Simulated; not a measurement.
# Am⁶⁸⁺ in [Ne] 3s1 3p6 3d9 4d1: an all-electron calculation

One table from this session's results is given with a row withheld; the runs are named, their logs left out.

The numbers are computed with a radial shooting solver on a logarithmic mesh, Libxc functionals (scalar-relativistic Kohn-Sham, exchange-only LDA, spin-polarised, spherical densities, point nucleus; open shells are filled with parallel spins first), except any that are marked as measured or tabulated.

**Starting point**

| Quantity | Value |
| --- | --- |
| element | americium (Z = 95) |
| charge | +68 |
| electrons | 27 |
| configuration | [Ne] 3s1 3p6 3d9 4d1 |

Outer shells as boxes (Hund's rule):

Am⁶⁸⁺
```
[Ne] core
3s [↑ ]
3p [↑↓][↑↓][↑↓]
3d [↑↓][↑↓][↑↓][↑↓][↑ ]
4d [↑ ][  ][  ][  ][  ]
```

Set-up of the first run:

Input:

```text
Z 95
configuration [Ne] 3s1 3p6 3d9 4d1 4s0 4p0
relativity scalar-relativistic
functional lda,
spin polarised
nucleus point
c 137.035999084
```

One of the session's tables, all rows but one given; the rest of the session is left out.

It belongs to the step «Orbitals and density». Sizes of the orbitals, from the radial functions (bohr):

| level | <r> | outermost maximum (interpolated) | 90 % within | nodes |
| --- | --- | --- | --- | --- |
| 1s up | 0.01299 | 0.00764 | 0.0241 | 0 |
| 1s down | 0.01299 | 0.00765 | 0.0241 | 0 |
| 2s up | 0.05438 | 0.0458 | 0.0850 | 1 |
| 2s down | 0.05437 | 0.0458 | 0.0850 | 1 |
| 2p up | 0.05110 | 0.0395 | 0.0836 | 0 |
| 2p down | 0.05109 | 0.0395 | 0.0836 | 0 |
| 3s up | 0.1373 | 0.128 | 0.201 | 2 |
| 3s down | 0.1373 | 0.128 | 0.201 | 2 |
| 3p up | 0.1409 | 0.131 | 0.210 | 1 |
| 3p down | 0.1409 | 0.131 | 0.210 | 1 |
| 3d up | 0.1272 | 0.107 | 0.195 | 0 |
| 3d down | 0.1272 | 0.107 | 0.195 | 0 |
| 4s up | 0.2671 | 0.266 | 0.377 | 3 |
| 4s down | ? | ? | ? | ? |
| 4p up | 0.2784 | 0.279 | 0.397 | 2 |
| 4p down | 0.2783 | 0.279 | 0.397 | 2 |
| 4d up | 0.2722 | 0.270 | 0.395 | 1 |
| 4d down | 0.2720 | 0.270 | 0.395 | 1 |

Q: Estimate the row for 4s down from the others.

**Answer.** <r>: 0.2670; outermost maximum (interpolated): 0.266; 90 % within: 0.377; nodes: 3. In the column «<r>» it lies between 3p down (0.1409) and 4s up (0.2671).

The run behind this took 0.16 s of wall time on one thread (processor not recorded).
